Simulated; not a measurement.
# CH4BNO: an energy map over bond length O1–B2 and bond length O1–H5

How does the energy of CH4BNO, SMILES OB1CN1 change over two coordinates at once? A grid of runs gives the map.

Program: an electronic-structure code. Level of theory: RKS PBE-D4/def2-TZVP. These are calculated values, not measurements.

## Step 1: Starting geometry

SMILES `OB1CN1`, 8 atoms, charge 0, spin multiplicity 1.

Atoms are counted from 1 here; the program's logs count them from 0.

Bond lengths: O1–B2 1.360 Å, O1–H5 0.973 Å, B2–C3 1.571 Å, B2–N4 1.366 Å, C3–N4 1.489 Å, C3–H6 1.111 Å, C3–H7 1.111 Å, N4–H8 1.017 Å. Angles: B2–O1–H5 111.3°, O1–B2–C3 155.8°, O1–B2–N4 143.7°, C3–B2–N4 60.5°, B2–C3–N4 52.9°, B2–C3–H6 122.2°, B2–C3–H7 122.1°, N4–C3–H6 116.9°, N4–C3–H7 116.9°, H6–C3–H7 112.3°, B2–N4–C3 66.6°, B2–N4–H8 160.3°, C3–N4–H8 133.1°.

As a file:

```xyz
8
charge 0, multiplicity 1
O    -1.27632    0.92327   -1.19031
B    -0.43938    0.19644   -0.40236
C     0.75508   -0.03099    0.59163
N    -0.15577   -1.06723    0.03093
H    -1.05197    1.86949   -1.16573
H     1.81249   -0.05341    0.25062
H     0.66699    0.18070    1.67900
H    -0.21883   -2.07558    0.15041
```

This geometry comes from a loose relaxation at PBE in a small basis, which is not shown.

## Step 2: Geometry optimisation

Contents of input.yaml:

```yaml
crystal:
  periodic: [false, false, false]
  atoms:
    - { symbol: O, position_ang: [-1.276319, 0.923273, -1.190313] }
    - { symbol: B, position_ang: [-0.439376, 0.196438, -0.402362] }
    - { symbol: C, position_ang: [0.755083, -0.030991, 0.591634] }
    - { symbol: "N", position_ang: [-0.155774, -1.067226, 0.030933] }
    - { symbol: H, position_ang: [-1.051968, 1.869493, -1.16573] }
    - { symbol: H, position_ang: [1.812493, -0.05341, 0.250624] }
    - { symbol: H, position_ang: [0.666991, 0.180704, 1.678999] }
    - { symbol: H, position_ang: [-0.218829, -2.075581, 0.150414] }
basis:
  gaussian: { orbitals: def2-TZVP }
hamiltonian:
  xc: pbe
  dispersion: d4
output:
  forces: true
relax:
  f_tol: 0.003
  max_steps: 120
```

Launch:

```console
dft run input.yaml --threads 1 --pin off --max-ram 2560MiB --backend cpu --events-out ev --progress --plain --runs-dir out
```

What it wrote, cut to the lines that bear on the results:

```text
Warning: RAYON_NUM_THREADS=1 ignored (pool sized by the plan → 1); use --threads N
[...]
Functional definition: PBE
[...]
831 factors; their error is unknown
[...]
mean field -5311.74792751 eV, -195.2031359040 hartree, gradient 4.2e-6 eV, S^2 0.000000; 0 other end points of the search recorded, 0 dependent functions left out
[...]
reference -5311.74796685 eV, -195.2031373497 hartree; 15, 15 occupied and 133, 133 virtual orbitals, 831 factors
relax step   1: F+E_penalty+E_count = -5311.85483538 eV  Δ(F+E_penalty+E_count) = +0.000e0 eV  max|allowed force component| = 3.502e-1 eV/Å  Δτ_max = 0.0000 Å  (29 SCF iters, accepted)
[...]
relax step   6: F+E_penalty+E_count = -5311.86358965 eV  Δ(F+E_penalty+E_count) = -1.194e-5 eV  max|allowed force component| = 4.562e-3 eV/Å  Δτ_max = 0.0011 Å  (34 SCF iters, accepted)
[...]
relax step  11: F+E_penalty+E_count = -5311.86362022 eV  Δ(F+E_penalty+E_count) = -2.350e-5 eV  max|allowed force component| = 1.669e-2 eV/Å  Δτ_max = 0.0059 Å  (33 SCF iters, accepted)
[...]
relax step  16: F+E_penalty+E_count = -5311.87040942 eV  Δ(F+E_penalty+E_count) = -3.139e-3 eV  max|allowed force component| = 2.606e-1 eV/Å  Δτ_max = 0.0475 Å  (31 SCF iters, accepted)
[...]
relax step  21: F+E_penalty+E_count = -5311.87499663 eV  Δ(F+E_penalty+E_count) = -1.604e-4 eV  max|allowed force component| = 1.187e-2 eV/Å  Δτ_max = 0.0068 Å  (33 SCF iters, accepted)
[...]
relax step  22: F+E_penalty+E_count = -5311.87506403 eV  Δ(F+E_penalty+E_count) = -6.740e-5 eV  max|allowed force component| = 3.547e-3 eV/Å  Δτ_max = 0.0067 Å  (33 SCF iters, accepted)
[...]
relax step  23: F+E_penalty+E_count = -5311.87506768 eV  Δ(F+E_penalty+E_count) = -3.641e-6 eV  max|allowed force component| = 1.321e-3 eV/Å  Δτ_max = 0.0008 Å  (34 SCF iters, accepted)
831 factors; their error is unknown
[...]
mean field -5311.76785338 eV, -195.2038681662 hartree, gradient 1.9e-5 eV, S^2 0.000000; 1 other end points of the search recorded, 0 dependent functions left out
[...]
reference -5311.76789254 eV, -195.2038696054 hartree; 15, 15 occupied and 133, 133 virtual orbitals, 831 factors
Total energy: -5311.87510684 eV, -195.2078096580 hartree
Atom 0 at    -1.285678     0.906689    -1.151433 Å, force    -0.000576     0.000878    -0.000203 eV/Å
Atom 1 at    -0.380886     0.180832    -0.440436 Å, force    -0.000295    -0.001321    -0.000559 eV/Å
Atom 2 at     0.784885    -0.028361     0.561047 Å, force     0.001208    -0.000025    -0.000049 eV/Å
Atom 3 at    -0.033129    -1.106417    -0.112844 Å, force    -0.000271    -0.000376    -0.000606 eV/Å
Atom 4 at    -1.095695     1.857910    -1.121289 Å, force    -0.000127     0.000403    -0.000238 eV/Å
Atom 5 at     1.849090    -0.020377     0.297733 Å, force    -0.000551     0.000105     0.000619 eV/Å
Atom 6 at     0.607060     0.136282     1.633319 Å, force     0.000533     0.000397     0.000912 eV/Å
Atom 7 at    -0.353345    -1.983859     0.278102 Å, force     0.000078    -0.000062     0.000124 eV/Å
Dipole moment:     0.012165     0.163281     0.186701 e Å
```

Wall time 79 s (1 thread of Arm Neoverse V2, shared host); peak memory 0.22 GiB.

Relaxation path:

```
step  energy from step 1 (eV)  largest force component (eV/Å)
   1                   0.0000                          0.3502
   2                  -0.0069                          0.1450
   3                  -0.0086                          0.0503
   4                  -0.0087                          0.0144
   5                  -0.0087                          0.0079
   6                  -0.0088                          0.0046
   7                  -0.0088                          0.0031
   8                  -0.0088                          0.0059
   9                  -0.0088                          0.0016
  10                  -0.0088                          0.0039
  11                  -0.0088                          0.0167
  12                  -0.0089                          0.0296
  13                  -0.0089                          0.0900
  14                  -0.0102                          0.1510
  15                  -0.0124                          0.1345
  16                  -0.0156                          0.2606
  17                  -0.0179                          0.3799
  18                  -0.0195                          0.1494
  19                  -0.0197                          0.1141
  20                  -0.0200                          0.1070
  21                  -0.0202                          0.0119
  22                  -0.0202                          0.0035
  23                  -0.0202                          0.0013
```

Distances of close pairs at the start and the end, largest changes first:

```
 bond  before (Å)  after (Å)  change (Å)
C3–N4       1.489      1.512      +0.023
B2–C3       1.571      1.551      -0.019
C3–H6       1.111      1.096      -0.015
C3–H7       1.111      1.099      -0.012
B2–N4       1.366      1.373      +0.007
N4–H8       1.017      1.013      -0.005
O1–H5       0.973      0.970      -0.002
O1–B2       1.360      1.361      +0.001
```

## Step 3: Setting up the map

- bond length O1–B2: 11 values from 1.116 to 2.041 Å
- bond length O1–H5: 11 values from 0.835 to 1.359 Å

Nothing else is relaxed (all other coordinates rigid). Energies count from the relaxed molecule at the same level. Points are written as (first, second).

Below, 3 of the grid's runs; all are launched alike.

## Step 4: Grid point (1.393 Å, 0.992 Å)

Contents of input.yaml:

```yaml
crystal:
  periodic: [false, false, false]
  atoms:
    - { symbol: O, position_ang: [-1.285678, 0.906689, -1.151433] }
    - { symbol: B, position_ang: [-0.35929, 0.163507, -0.423466] }
    - { symbol: C, position_ang: [0.806481, -0.045686, 0.578018] }
    - { symbol: "N", position_ang: [-0.011533, -1.123742, -0.095874] }
    - { symbol: H, position_ang: [-1.091482, 1.879007, -1.12062] }
    - { symbol: H, position_ang: [1.870686, -0.037702, 0.314704] }
    - { symbol: H, position_ang: [0.628657, 0.118957, 1.650289] }
    - { symbol: H, position_ang: [-0.331749, -2.001184, 0.295073] }
basis:
  gaussian: { orbitals: def2-TZVP }
hamiltonian:
  xc: pbe
  dispersion: d4
output:
  forces: true
```

Launch:

```console
dft run input.yaml --threads 1 --pin off --max-ram 2560MiB --backend cpu --events-out ev --progress --plain --runs-dir out
```

What it wrote, cut to the lines that bear on the results:

```text
Warning: RAYON_NUM_THREADS=1 ignored (pool sized by the plan → 1); use --threads N
[...]
Functional definition: PBE
[...]
831 factors; their error is unknown
[...]
mean field -5311.73700663 eV, -195.2027345691 hartree, gradient 4.0e-5 eV, S^2 0.000000; 0 other end points of the search recorded, 0 dependent functions left out
[...]
reference -5311.73704601 eV, -195.2027360161 hartree; 15, 15 occupied and 133, 133 virtual orbitals, 831 factors
Total energy: -5311.84381038 eV, -195.2066595343 hartree
Atom 0 at    -1.285678     0.906689    -1.151433 Å, force     0.878165     0.248469     0.590961 eV/Å
Atom 1 at    -0.359290     0.163507    -0.423466 Å, force    -0.697235     0.653112    -0.570073 eV/Å
Atom 2 at     0.806481    -0.045686     0.578018 Å, force    -0.005037     0.015364    -0.004720 eV/Å
Atom 3 at    -0.011533    -1.123742    -0.095874 Å, force    -0.048664     0.067542    -0.024035 eV/Å
Atom 4 at    -1.091482     1.879007    -1.120620 Å, force    -0.114356    -0.980430     0.025427 eV/Å
Atom 5 at     1.870686    -0.037702     0.314704 Å, force    -0.005807     0.001033    -0.004488 eV/Å
Atom 6 at     0.628657     0.118957     1.650289 Å, force    -0.002638    -0.000230    -0.003302 eV/Å
Atom 7 at    -0.331749    -2.001184     0.295073 Å, force    -0.004427    -0.004860    -0.009771 eV/Å
Dipole moment:     0.031350     0.147310     0.202163 e Å
```

It took 2.8 s on 1 thread of Arm Neoverse V2, shared host; peak memory 0.13 GiB.

That is 3.0 kJ/mol from the zero.

## Step 5: Point (2.041 Å, 0.887 Å)

Contents of input.yaml:

```yaml
crystal:
  periodic: [false, false, false]
  atoms:
    - { symbol: O, position_ang: [-1.285678, 0.906689, -1.151433] }
    - { symbol: B, position_ang: [0.07165, -0.182208, -0.084828] }
    - { symbol: C, position_ang: [1.237421, -0.391402, 0.916656] }
    - { symbol: "N", position_ang: [0.419407, -1.469458, 0.242764] }
    - { symbol: H, position_ang: [-1.112037, 1.77609, -1.123882] }
    - { symbol: H, position_ang: [2.301626, -0.383418, 0.653342] }
    - { symbol: H, position_ang: [1.059596, -0.226759, 1.988927] }
    - { symbol: H, position_ang: [0.099191, -2.346899, 0.633711] }
basis:
  gaussian: { orbitals: def2-TZVP }
hamiltonian:
  xc: pbe
  dispersion: d4
output:
  forces: true
```

Launch:

```console
dft run input.yaml --threads 1 --pin off --max-ram 2560MiB --backend cpu --events-out ev --progress --plain --runs-dir out
```

What it wrote, cut to the lines that bear on the results:

```text
Warning: RAYON_NUM_THREADS=1 ignored (pool sized by the plan → 1); use --threads N
[...]
Functional definition: PBE
[...]
831 factors; their error is unknown
[...]
mean field -5308.44734840 eV, -195.0818418588 hartree, gradient 3.6e-5 eV, S^2 0.000000; 0 other end points of the search recorded, 0 dependent functions left out
[...]
reference -5308.44738813 eV, -195.0818433189 hartree; 15, 15 occupied and 133, 133 virtual orbitals, 831 factors
Total energy: -5308.55325989 eV, -195.0857340344 hartree
Atom 0 at    -1.285678     0.906689    -1.151433 Å, force     1.191308    -8.501955     1.776388 eV/Å
Atom 1 at     0.071650    -0.182208    -0.084828 Å, force    -2.162584     1.844569    -1.881245 eV/Å
Atom 2 at     1.237421    -0.391402     0.916656 Å, force     0.085996     0.380100     0.090546 eV/Å
Atom 3 at     0.419407    -1.469458     0.242764 Å, force    -0.779224     0.866230    -0.440900 eV/Å
Atom 4 at    -1.112037     1.776090    -1.123882 Å, force     1.787953     5.487262     0.657699 eV/Å
Atom 5 at     2.301626    -0.383418     0.653342 Å, force    -0.070462     0.026864    -0.062324 eV/Å
Atom 6 at     1.059596    -0.226759     1.988927 Å, force    -0.034243    -0.006510    -0.056027 eV/Å
Atom 7 at     0.099191    -2.346899     0.633711 Å, force    -0.018745    -0.096560    -0.084137 eV/Å
Dipole moment:     0.382792    -0.224960     0.499238 e Å
```

It took 2.8 s on 1 thread of Arm Neoverse V2, shared host; peak memory 0.13 GiB.

That is 321 kJ/mol from the zero.

## Step 6: Point (1.763 Å, 1.201 Å)

Contents of input.yaml:

```yaml
crystal:
  periodic: [false, false, false]
  atoms:
    - { symbol: O, position_ang: [-1.285678, 0.906689, -1.151433] }
    - { symbol: B, position_ang: [-0.113229, -0.033892, -0.230108] }
    - { symbol: C, position_ang: [1.052542, -0.243085, 0.771376] }
    - { symbol: "N", position_ang: [0.234528, -1.321142, 0.097484] }
    - { symbol: H, position_ang: [-1.050567, 2.08386, -1.114129] }
    - { symbol: H, position_ang: [2.116748, -0.235101, 0.508062] }
    - { symbol: H, position_ang: [0.874718, -0.078443, 1.843647] }
    - { symbol: H, position_ang: [-0.085688, -2.198583, 0.488431] }
basis:
  gaussian: { orbitals: def2-TZVP }
hamiltonian:
  xc: pbe
  dispersion: d4
output:
  forces: true
```

Launch:

```console
dft run input.yaml --threads 1 --pin off --max-ram 2560MiB --backend cpu --events-out ev --progress --plain --runs-dir out
```

What it wrote, cut to the lines that bear on the results:

```text
Warning: RAYON_NUM_THREADS=1 ignored (pool sized by the plan → 1); use --threads N
[...]
Functional definition: PBE
[...]
831 factors; their error is unknown
[...]
mean field -5309.36000273 eV, -195.1153812870 hartree, gradient 1.3e-5 eV, S^2 0.000000; 0 other end points of the search recorded, 0 dependent functions left out
[...]
reference -5309.36004203 eV, -195.1153827310 hartree; 15, 15 occupied and 133, 133 virtual orbitals, 831 factors
Total energy: -5309.46659332 eV, -195.1192984188 hartree
Atom 0 at    -1.285678     0.906689    -1.151433 Å, force     3.832194     1.919827     2.493021 eV/Å
Atom 1 at    -0.113229    -0.033892    -0.230108 Å, force    -2.693264     2.609668    -2.273752 eV/Å
Atom 2 at     1.052542    -0.243085     0.771376 Å, force     0.003836     0.222213     0.009141 eV/Å
Atom 3 at     0.234528    -1.321142     0.097484 Å, force    -0.502164     0.584113    -0.264177 eV/Å
Atom 4 at    -1.050567     2.083860    -1.114129 Å, force    -0.537899    -5.279995     0.194098 eV/Å
Atom 5 at     2.116748    -0.235101     0.508062 Å, force    -0.049843     0.011198    -0.044969 eV/Å
Atom 6 at     0.874718    -0.078443     1.843647 Å, force    -0.027252    -0.006150    -0.039631 eV/Å
Atom 7 at    -0.085688    -2.198583     0.488431 Å, force    -0.025608    -0.060875    -0.073730 eV/Å
Dipole moment:     0.225465    -0.042751     0.363424 e Å
```

Wall time 2.8 s (1 thread of Arm Neoverse V2, shared host); peak memory 0.13 GiB.

That is 232 kJ/mol from the zero.

## Step 7: All points together

121 points were computed. Energies in kJ/mol, from the relaxed molecule at the same level:

| bond length O1–H5 (Å) ↓, bond length O1–B2 (Å) → | 1.116 | 1.208 | 1.301 | 1.393 | 1.486 | 1.578 | 1.671 | 1.763 | 1.856 | 1.948 | 2.041 |
| --- | --- | --- | --- | --- | --- | --- | --- | --- | --- | --- | --- |
| 1.359 | 348 | 218 | 168 | 164 | 187 | 225 | 270 | 317 | 365 | 411 | 454 |
| 1.306 | 323 | 191 | 139 | 135 | 158 | 196 | 241 | 288 | 336 | 382 | 425 |
| 1.254 | 297 | 164 | 112 | 107 | 130 | 167 | 213 | 260 | 308 | 354 | 398 |
| 1.201 | 272 | 138 | 84 | 79 | 102 | 139 | 185 | 232 | 280 | 326 | 370 |
| 1.149 | 248 | 113 | 59 | 53 | 76 | 114 | 159 | 207 | 255 | 301 | 346 |
| 1.097 | 228 | 91 | 36 | 31 | 53 | 91 | 137 | 185 | 233 | 280 | 324 |
| 1.044 | 211 | 74 | 19 | 13 | 35 | 73 | 119 | 168 | 216 | 263 | 307 |
| 0.992 | 203 | 65 | 9 | 3 | 26 | 64 | 110 | 158 | 207 | 254 | 299 |
| 0.939 | 205 | 67 | 11 | 4 | 27 | 65 | 112 | 160 | 210 | 257 | 302 |
| 0.887 | 224 | 85 | 28 | 22 | 45 | 83 | 130 | 179 | 228 | 275 | 321 |
| 0.835 | 264 | 125 | 68 | 62 | 85 | 123 | 170 | 219 | 269 | 317 | 362 |

The largest force on an atom (eV/Å) at each point:

| bond length O1–H5 (Å) ↓, bond length O1–B2 (Å) → | 1.116 | 1.208 | 1.301 | 1.393 | 1.486 | 1.578 | 1.671 | 1.763 | 1.856 | 1.948 | 2.041 |
| --- | --- | --- | --- | --- | --- | --- | --- | --- | --- | --- | --- |
| 1.359 | 22.9 | 12.3 | 6.7 | 5.6 | 5.7 | 5.7 | 5.7 | 5.7 | 5.7 | 5.7 | 5.6 |
| 1.306 | 23.2 | 12.5 | 6.9 | 5.7 | 5.7 | 5.7 | 5.7 | 5.7 | 5.7 | 5.7 | 5.6 |
| 1.254 | 23.4 | 12.6 | 6.9 | 5.6 | 5.6 | 5.6 | 5.6 | 5.6 | 5.5 | 5.5 | 5.5 |
| 1.201 | 23.5 | 12.6 | 6.8 | 5.3 | 5.4 | 5.4 | 5.3 | 5.3 | 5.3 | 5.2 | 5.2 |
| 1.149 | 23.4 | 12.4 | 6.4 | 4.9 | 4.9 | 4.9 | 4.9 | 4.8 | 4.8 | 4.8 | 4.7 |
| 1.097 | 23.1 | 12.0 | 5.8 | 4.1 | 4.1 | 4.2 | 4.5 | 4.4 | 4.3 | 4.1 | 3.9 |
| 1.044 | 22.6 | 11.2 | 4.7 | 2.8 | 3.2 | 4.2 | 4.5 | 4.4 | 4.2 | 3.8 | 3.5 |
| 0.992 | 21.7 | 10.2 | 3.4 | 1.1 | 3.2 | 4.2 | 4.5 | 4.6 | 4.4 | 4.2 | 3.8 |
| 0.939 | 20.9 | 9.5 | 2.7 | 2.5 | 4.5 | 5.6 | 6.0 | 6.1 | 6.0 | 5.8 | 5.5 |
| 0.887 | 21.0 | 9.6 | 5.5 | 6.0 | 7.7 | 8.6 | 9.1 | 9.2 | 9.1 | 9.0 | 8.8 |
| 0.835 | 21.1 | 10.9 | 10.8 | 11.2 | 12.7 | 13.6 | 14.0 | 14.1 | 14.1 | 14.0 | 13.8 |

## Step 8: What came out

| quantity | value |
| --- | --- |
| lowest point | (1.393 Å, 0.992 Å), 3.0 kJ/mol |
| highest computed point | (2.041 Å, 1.359 Å), 451 kJ/mol above the lowest |
| largest force on an atom (eV/Å) | 1.1 at (1.393 Å, 0.992 Å) to 23.5 at (1.116 Å, 1.201 Å); 1.1 at the lowest point |
| time for the whole task | 7.5 min on 1 thread, shared host |

What this shows: The lowest computed point is at (1.393 Å, 0.992 Å), 3.0 kJ/mol from the relaxed molecule at the same level. No other kind of well shows on this grid. The highest computed point, (2.041 Å, 1.359 Å), lies 451 kJ/mol above the lowest. Round the minimum the two coordinates are nearly uncoupled.
